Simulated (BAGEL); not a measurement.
**triplet CH4ClNSi: levels of theory compared**

We compute a comparison of 4 runs (ROHF/6-31G*, UHF/6-31G*, ROHF/def2-SVP, UHF/def2-SVP) of triplet CH4ClNSi. 

The results are computed with BAGEL 1.2.2.

2 further runs of the same task are left out: 2 set aside as unsound or not needed.

**1. Starting point**

CH4ClNSi: 8 atoms, total charge 0, spin state triplet. SMILES of the parent species: `[H]/N=C(/[SiH3])Cl`. Geometry: relaxed at PBE0-D4/def2-TZVP. That shape belongs to the parent species and isn't relaxed for this state.

Bond lengths: N1–C2 1.248 Å, C2–Si3 1.893 Å, C2–Cl4 1.786 Å, N1–H5 1.020 Å, Si3–H6 1.482 Å, Si3–H7 1.482 Å, Si3–H8 1.480 Å. Angles: N1–C2–Si3 124.3°, N1–C2–Cl4 123.1°, Si3–C2–Cl4 112.7°, C2–N1–H5 114.3°, C2–Si3–H6 107.8°, C2–Si3–H7 107.7°, C2–Si3–H8 108.6°, H6–Si3–H7 109.8°, H6–Si3–H8 111.4°, H7–Si3–H8 111.4°.

**2. A single-point energy at ROHF/6-31G(d) (density fitting with qzvpp-jkfit, spherical functions) (run 1)**

Contents of calc.json:

```json
{ "bagel": [

{
  "title": "molecule",
  "basis": "6-31gs.json",
  "df_basis": "qzvpp-jkfit",
  "angstrom": true,
  "geometry": [
    { "atom": "N", "xyz": [   -0.134000,    1.454700,   -0.961900 ] },
    { "atom": "C", "xyz": [   -0.418500,    0.335400,   -0.490000 ] },
    { "atom": "Si", "xyz": [    0.653400,   -0.598300,    0.760300 ] },
    { "atom": "Cl", "xyz": [   -1.899100,   -0.560600,   -0.931300 ] },
    { "atom": "H", "xyz": [   -0.820600,    1.817500,   -1.623900 ] },
    { "atom": "H", "xyz": [    1.022600,   -1.900500,    0.155700 ] },
    { "atom": "H", "xyz": [   -0.163500,   -0.822600,    1.976900 ] },
    { "atom": "H", "xyz": [    1.851900,    0.217300,    1.058400 ] }
  ]
},
{
  "title": "rohf",
  "nopen": 2
},
{
  "title": "print",
  "file": "orbitals.molden",
  "orbitals": true
}

]}
```

The basis set 6-31G* is read from a file made from the Basis Set Exchange's data (not shown).

Command:

```console
BAGEL_NUM_THREADS=1 BAGEL calc.json > calc.out
```

The program printed:

```text
* using 1 threads per process

  ===============================================================
  ===============================================================

  *** Geometry ***

  { "atom" : "N", "xyz" : [     -0.253223,      2.748985,     -1.817728 ] },
  { "atom" : "C", "xyz" : [     -0.790850,      0.633814,     -0.925966 ] },
  { "atom" : "Si", "xyz" : [      1.234747,     -1.130623,      1.436759 ] },
[... 4 lines of this table left out ...]
  { "atom" : "H", "xyz" : [      3.499584,      0.410637,      2.000086 ] },

  Number of auxiliary basis functions:      480

  Since a DF basis is specified, we compute 2- and 3-index integrals:
    o Being stored without compression. Storage requirement is 0.020 GB

  Number of basis functions:       72
  Number of electrons      :       48

    * METHOD: MOLECULE                             0.23

  *** Open-shell HF ***

  === Nuclear Repulsion ===
   195.4026274699

      * DIIS with orbital gradients will be used.

  === ROHF iteration (6-31gs.json) ===
      0       -842.59127135          0.03859184           0.11
      1       -842.69796776          0.03264548           0.10
      2       -842.74014399          0.02539533           0.10
[... 57 lines of this table left out ...]
     60       -842.85919789          0.00000001           0.11
    * SCF iteration converged.

    * S^2 (ROHF) is 2.0000

    * Permanent dipole moment:
           (   -0.200410,    -0.595257,     0.220109) a.u.

    * METHOD: ROHF                                 6.48

    * METHOD: PRINT                                0.01

  ===============================================================
```

Wall time 6.9 s (1 thread of Arm Neoverse V1, shared host); peak memory 0.1 GiB.

**3. The energy at UHF/6-31G(d) (density fitting with qzvpp-jkfit, spherical functions) (run 2)**

Contents of job.json:

```json
{ "bagel": [

{
  "title": "molecule",
  "basis": "6-31gs.json",
  "df_basis": "qzvpp-jkfit",
  "angstrom": "true",
  "geometry": [
    { "atom": "N", "xyz": [      -0.134000,       1.454700,      -0.961900 ] },
    { "atom": "C", "xyz": [      -0.418500,       0.335400,      -0.490000 ] },
    { "atom": "Si", "xyz": [       0.653400,      -0.598300,       0.760300 ] },
    { "atom": "Cl", "xyz": [      -1.899100,      -0.560600,      -0.931300 ] },
    { "atom": "H", "xyz": [      -0.820600,       1.817500,      -1.623900 ] },
    { "atom": "H", "xyz": [       1.022600,      -1.900500,       0.155700 ] },
    { "atom": "H", "xyz": [      -0.163500,      -0.822600,       1.976900 ] },
    { "atom": "H", "xyz": [       1.851900,       0.217300,       1.058400 ] }
  ]
},

{
  "title": "uhf",
  "nopen": 2
},

{
  "title": "print",
  "file": "orbitals.molden",
  "orbitals": "true"
}

]}
```

The basis set 6-31G* is read from a file made from the Basis Set Exchange's data (not shown).

Command:

```console
BAGEL_NUM_THREADS=1 BAGEL job.json > job.out
```

The program printed:

```text
* using 1 threads per process

  ===============================================================
  ===============================================================

  *** Geometry ***

  { "atom" : "N", "xyz" : [     -0.253223,      2.748985,     -1.817728 ] },
  { "atom" : "C", "xyz" : [     -0.790850,      0.633814,     -0.925966 ] },
  { "atom" : "Si", "xyz" : [      1.234747,     -1.130623,      1.436759 ] },
[... 4 lines of this table left out ...]
  { "atom" : "H", "xyz" : [      3.499584,      0.410637,      2.000086 ] },

  Number of auxiliary basis functions:      480

  Since a DF basis is specified, we compute 2- and 3-index integrals:
    o Being stored without compression. Storage requirement is 0.020 GB

  Number of basis functions:       72
  Number of electrons      :       48

    * METHOD: MOLECULE                             0.23

  *** Open-shell HF ***

  === Nuclear Repulsion ===
   195.4026274699

      * DIIS with orbital gradients will be used.

  === UHF iteration (6-31gs.json) ===
      0       -842.59127135          0.03859184           0.10
      1       -842.70978653          0.03183515           0.10
      2       -842.76298462          0.02344383           0.10
[... 27 lines of this table left out ...]
     30       -842.86802915          0.00000001           0.10
    * SCF iteration converged.

    * S^2 (UHF) is 2.0212

    * Permanent dipole moment:
           (   -0.210591,    -0.597574,     0.213600) a.u.

    * METHOD: UHF                                  3.37

    * METHOD: PRINT                                0.01

  ===============================================================
```

Run time: 3.9 s. Hardware: 1 thread of Arm Neoverse V1, shared host; peak memory 0.1 GiB.

Run 3 isn't shown in full; the table further down has it.

**4. A single-point energy at UHF/def2-SVP (density fitting with qzvpp-jkfit) (run 4)**

Contents of input.json:

```json
{ "bagel" : [

{
  "title" : "molecule",
  "basis" : "svp",
  "df_basis" : "qzvpp-jkfit",
  "angstrom" : true,
  "geometry" : [
    { "atom" : "N", "xyz" : [      -0.134000,       1.454700,      -0.961900 ] },
    { "atom" : "C", "xyz" : [      -0.418500,       0.335400,      -0.490000 ] },
    { "atom" : "Si", "xyz" : [       0.653400,      -0.598300,       0.760300 ] },
    { "atom" : "Cl", "xyz" : [      -1.899100,      -0.560600,      -0.931300 ] },
    { "atom" : "H", "xyz" : [      -0.820600,       1.817500,      -1.623900 ] },
    { "atom" : "H", "xyz" : [       1.022600,      -1.900500,       0.155700 ] },
    { "atom" : "H", "xyz" : [      -0.163500,      -0.822600,       1.976900 ] },
    { "atom" : "H", "xyz" : [       1.851900,       0.217300,       1.058400 ] }
  ]
},

{
  "title" : "uhf",
  "nopen" : 2
},

{
  "title" : "print",
  "file" : "orbitals.molden",
  "orbitals" : true
}

]}
```

Command:

```console
BAGEL_NUM_THREADS=1 BAGEL input.json > input.out
```

The program printed:

```text
* using 1 threads per process

  ===============================================================
  ===============================================================

  *** Geometry ***

  { "atom" : "N", "xyz" : [     -0.253223,      2.748985,     -1.817728 ] },
  { "atom" : "C", "xyz" : [     -0.790850,      0.633814,     -0.925966 ] },
  { "atom" : "Si", "xyz" : [      1.234747,     -1.130623,      1.436759 ] },
[... 4 lines of this table left out ...]
  { "atom" : "H", "xyz" : [      3.499584,      0.410637,      2.000086 ] },

  Number of auxiliary basis functions:      480

  Since a DF basis is specified, we compute 2- and 3-index integrals:
    o Being stored without compression. Storage requirement is 0.027 GB

  Number of basis functions:       84
  Number of electrons      :       48

    * METHOD: MOLECULE                             0.22

  *** Open-shell HF ***

  === Nuclear Repulsion ===
   195.4026274699

      * DIIS with orbital gradients will be used.

  === UHF iteration (svp) ===
      0       -842.35109546          0.03141384           0.13
      1       -842.46027881          0.02576192           0.12
      2       -842.50935605          0.01846138           0.12
[... 22 lines of this table left out ...]
     25       -842.60192776          0.00000001           0.12
    * SCF iteration converged.

    * S^2 (UHF) is 2.0213

    * Permanent dipole moment:
           (   -0.173697,    -0.610914,     0.245749) a.u.

    * METHOD: UHF                                  3.41

    * METHOD: PRINT                                0.02

  ===============================================================
```

Wall time 3.9 s (1 thread of Arm Neoverse V1, shared host); peak memory 0.12 GiB.

**5. The series**

| run | level | energy (Eh) | dipole moment (D) | ⟨S²⟩ | wall time |
| --- | --- | --- | --- | --- | --- |
| 1 | ROHF/6-31G* (density fitting with qzvpp-jkfit, spherical functions) | -842.859198 | 1.69 | 2.000 | 6.9 s |
| 2 | UHF/6-31G* (density fitting with qzvpp-jkfit, spherical functions) | -842.868029 | 1.70 | 2.021 | 3.9 s |
| 3 | ROHF/def2-SVP (density fitting with qzvpp-jkfit) | -842.593038 | 1.73 | 2.000 | 4.8 s |
| 4 | UHF/def2-SVP (density fitting with qzvpp-jkfit) | -842.601928 | 1.73 | 2.021 | 3.9 s |

**6. Results**

| quantity | value |
| --- | --- |
| run 4: total energy | -842.60193 Eh |
| run 4: dipole moment | 1.73 D |
| run 4: ⟨S²⟩ | 2.021 |

What this shows: The dipole moment (its size) runs from 1.69 D (ROHF/6-31G*) to 1.73 D (UHF/def2-SVP). The two ends differ in method and basis. All runs together took 20 s, the longest 6.9 s.
